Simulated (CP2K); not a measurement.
# PM6 run of C2H7B2FO (SMILES CB(C)B(O)F)

Aim: the energy difference between two shapes of C2H7B2FO at PM6, from 2 runs. 

The calculation is run with CP2K 2026.2.

1 further run of the same task is left out (set aside as unsound or not needed).

### 1 The molecule

The species is C2H7B2FO (13 atoms), meant as a singlet with charge 0. As SMILES, `CB(C)B(O)F`. The shape is that of a GFN2-xTB optimisation. This is one conformer, not always the lowest.

Bond lengths: C1–B2 1.579 Å, B2–C3 1.579 Å, B2–B4 1.683 Å, B4–O5 1.338 Å, B4–F6 1.360 Å, C1–H7 1.088 Å, C1–H8 1.091 Å, C1–H9 1.088 Å, C3–H10 1.088 Å, C3–H11 1.087 Å, C3–H12 1.091 Å, O5–H13 0.961 Å. Some angles: C1–B2–C3 117.9°, C1–B2–B4 121.2°, C3–B2–B4 120.9°, B2–B4–O5 123.8°, B2–B4–F6 121.2°, O5–B4–F6 114.9°, B2–C1–H7 113.6°, B2–C1–H8 107.6°, B2–C1–H9 114.0°, B2–C3–H10 113.6°.

### 2 A single-point energy at PM6

The input, molecule.inp:

```
&FORCE_EVAL
   METHOD Quickstep
   &DFT
      &QS
         METHOD PM6
         EPS_DEFAULT 1.0E-10
         &SE
            &COULOMB
               CUTOFF [angstrom] 50
               RC_RANGE [angstrom] 0
            &END COULOMB
            &EXCHANGE
               CUTOFF [angstrom] 50
               RC_RANGE [angstrom] 0
            &END EXCHANGE
         &END SE
      &END QS
      &POISSON
         PERIODIC NONE
         POISSON_SOLVER ANALYTIC
      &END POISSON
      # SCF settings
      &SCF
         SCF_GUESS ATOMIC
         EPS_SCF 1.0E-06
         MAX_SCF 150
         ADDED_MOS 2
         &DIAGONALIZATION
            ALGORITHM STANDARD
         &END DIAGONALIZATION
         &MIXING
            METHOD DIRECT_P_MIXING
            ALPHA 0.4
         &END MIXING
      &END SCF
      &PRINT
         &MOMENTS
            PERIODIC F
            REFERENCE COM
            MAX_MOMENT 1
         &END MOMENTS
         &MO ON
            ENERGIES T
            OCCUPATION_NUMBERS T
            NDIGITS 6
            &EACH
               QS_SCF 0
            &END EACH
            ADD_LAST NUMERIC
         &END MO
         &HIRSHFELD OFF
         &END HIRSHFELD
      &END PRINT
   &END DFT
   # structure
   &SUBSYS
      # vacuum box
      &CELL
         ABC 16 17.1 15.5
         PERIODIC NONE
      &END CELL
      &COORD
         C     -0.492300    -1.498670     0.567030
         B      0.106890    -0.143390     0.022830
         C      1.419900    -0.215270    -0.850640
         B     -0.621110     1.334180     0.370580
         O     -1.545400     1.910500    -0.406400
         F     -0.293490     2.035660     1.488910
         H     -1.579160    -1.511650     0.603380
         H     -0.156530    -1.616400     1.598580
         H     -0.155450    -2.379920     0.026050
         H      2.108750     0.607040    -0.669700
         H      1.967980    -1.149630    -0.754620
         H      1.121420    -0.128890    -1.896510
         H     -1.881490     2.756440    -0.099490
      &END COORD
      &TOPOLOGY
         &CENTER_COORDINATES
         &END CENTER_COORDINATES
      &END TOPOLOGY
   &END SUBSYS
&END FORCE_EVAL

&GLOBAL
   PROJECT molecule
   RUN_TYPE ENERGY
   PRINT_LEVEL MEDIUM
&END GLOBAL
```

Started as:

```bash
OMP_NUM_THREADS=1 cp2k.psmp -i molecule.inp > molecule.out 2>&1
```

Output:

```text
CP2K| version string:                                       CP2K version 2026.2
[...]
 GLOBAL| Method name                                                        CP2K
[...]
 GLOBAL| Run type                                                         ENERGY
[...]
                             - Atoms:                                         13
[...]
                             - Spherical basis functions:                     31
[...]
 Number of electrons:                                                         34
[...]
     1 P_Mix/Diag. 0.40E+00    0.0     0.83640567       -36.4623156851 -3.65E+01
[...]
    18 DIIS/Diag.  0.14E-06    0.0     0.00000032       -44.7079419276 -3.84E-12
  *** SCF run converged in    18 steps ***
  Core-core repulsion energy [eV]:                           2571.39954914789632
  Core Hamiltonian energy [eV]:                             -2011.15775824769162
  Two-electron integral energy [eV]:                        -3553.61352025656288
  Electronic energy [eV]:                                   -3787.96451837597306
  Total energy [eV]:                                        -1216.56496922807673
  Atomic reference energy [eV]:                              1209.29740033524490
  Heat of formation [kcal/mol]:                              -167.59413335322105
[...]
 SE_DIPOLE| Moment [Debye]          0.10806151       0.48880538       0.63488567
 SE_DIPOLE| Derivative [a.u.]       0.00000000       0.00000000       0.00000000
 ENERGY| Total FORCE_EVAL ( QS ) energy [hartree]            -44.707941927582567
[...]
```

It took 0.44 s on 1 thread of Arm Neoverse N1, shared host; peak memory 0.14 GiB.

### 3 The distorted shape, same level

The input, job.inp:

```
&force_eval
 method QUICKSTEP
 &dft
  charge 0
  multiplicity 1
  &qs
   method PM6
   eps_default 1.0E-10
   &se
    &coulomb
     cutoff [angstrom] 50
     rc_range [angstrom] 0
    &end
    &exchange
     cutoff [angstrom] 50
     rc_range [angstrom] 0
    &end
   &end
  &end
  &poisson
   periodic NONE
   poisson_solver ANALYTIC
  &end
  &scf
   scf_guess ATOMIC
   eps_scf 1.0E-06
   max_scf 150
   added_mos 2
   &diagonalization
    algorithm STANDARD
   &end
   &mixing
    method DIRECT_P_MIXING
    alpha 0.4
   &end
  &end
  &print
   &moments
    periodic F
    reference COM
    max_moment 1
   &end
   &mo ON
    energies T
    occupation_numbers T
    ndigits 6
    &each
     qs_scf 0
    &end
    add_last NUMERIC
   &end
   &hirshfeld OFF
   &end
  &end
 &end
 &subsys
  &cell
   abc [angstrom] 16 17.2 15.5
   periodic NONE
  &end
  &coord
   C     -0.509898    -1.492820     0.595144
   B      0.060030    -0.116554    -0.060266
   C      1.412632    -0.244107    -0.779690
   B     -0.594806     1.397669     0.361219
   O     -1.547676     1.925551    -0.427826
   F     -0.256700     2.053026     1.439265
   H     -1.611392    -1.449761     0.637892
   H     -0.019246    -1.564291     1.619912
   H     -0.149916    -2.461286     0.014740
   H      2.042670     0.641261    -0.664289
   H      2.111842    -1.158447    -0.785395
   H      1.134376    -0.103340    -1.830887
   H     -1.879375     2.779680    -0.143002
  &end
  &topology
   &center_coordinates
   &end
  &end
 &end
&end

&global
 project_name job
 run_type ENERGY
 print_level MEDIUM
&end
```

Started as:

```bash
OMP_NUM_THREADS=1 cp2k.psmp job.inp > job.out
```

Output:

```text
CP2K| version string:                                       CP2K version 2026.2
[...]
 GLOBAL| Method name                                                        CP2K
[...]
 GLOBAL| Run type                                                         ENERGY
[...]
                             - Atoms:                                         13
[...]
                             - Spherical basis functions:                     31
[...]
 Number of electrons:                                                         34
[...]
     1 P_Mix/Diag. 0.40E+00    0.0     0.82919092       -36.5428953702 -3.65E+01
[...]
    18 DIIS/Diag.  0.90E-07    0.0     0.00000028       -44.6879041674 -2.37E-12
  *** SCF run converged in    18 steps ***
  Core-core repulsion energy [eV]:                           2567.31252118203838
  Core Hamiltonian energy [eV]:                             -2006.24565668700893
  Two-electron integral energy [eV]:                        -3554.17315707688704
  Electronic energy [eV]:                                   -3783.33223522545222
  Total energy [eV]:                                        -1216.01971404341407
  Atomic reference energy [eV]:                              1209.29740033524490
  Heat of formation [kcal/mol]:                              -155.02024909049445
[...]
 SE_DIPOLE| Moment [Debye]         -0.18979246      -0.09505838       0.95915006
 SE_DIPOLE| Derivative [a.u.]       0.00000000       0.00000000       0.00000000
 ENERGY| Total FORCE_EVAL ( QS ) energy [hartree]            -44.687904167373944
[...]
```

Run time: 0.43 s. Hardware: 1 thread of Arm Neoverse N1, shared host; peak memory 0.14 GiB.

### 4 Outcome

Level: PM6.

```
                              quantity            value
             first shape: total energy     -44.70794 Eh
            first shape: dipole moment           0.81 D
              first shape: HOMO energy         -9.88 eV
              first shape: LUMO energy          0.46 eV
            first shape: HOMO–LUMO gap         10.34 eV
        first shape: heat of formation  -167.6 kcal/mol
         distorted shape: total energy     -44.68790 Eh
        distorted shape: dipole moment           0.98 D
          distorted shape: HOMO energy         -9.75 eV
          distorted shape: LUMO energy          0.43 eV
        distorted shape: HOMO–LUMO gap         10.18 eV
    distorted shape: heat of formation  -155.0 kcal/mol
energy change with the atoms displaced         0.545 eV
```

**Reading.** With the atoms displaced the energy rises by 0.55 eV (52.6 kJ/mol). The first shape isn't relaxed at this level, so the change isn't measured from a minimum.
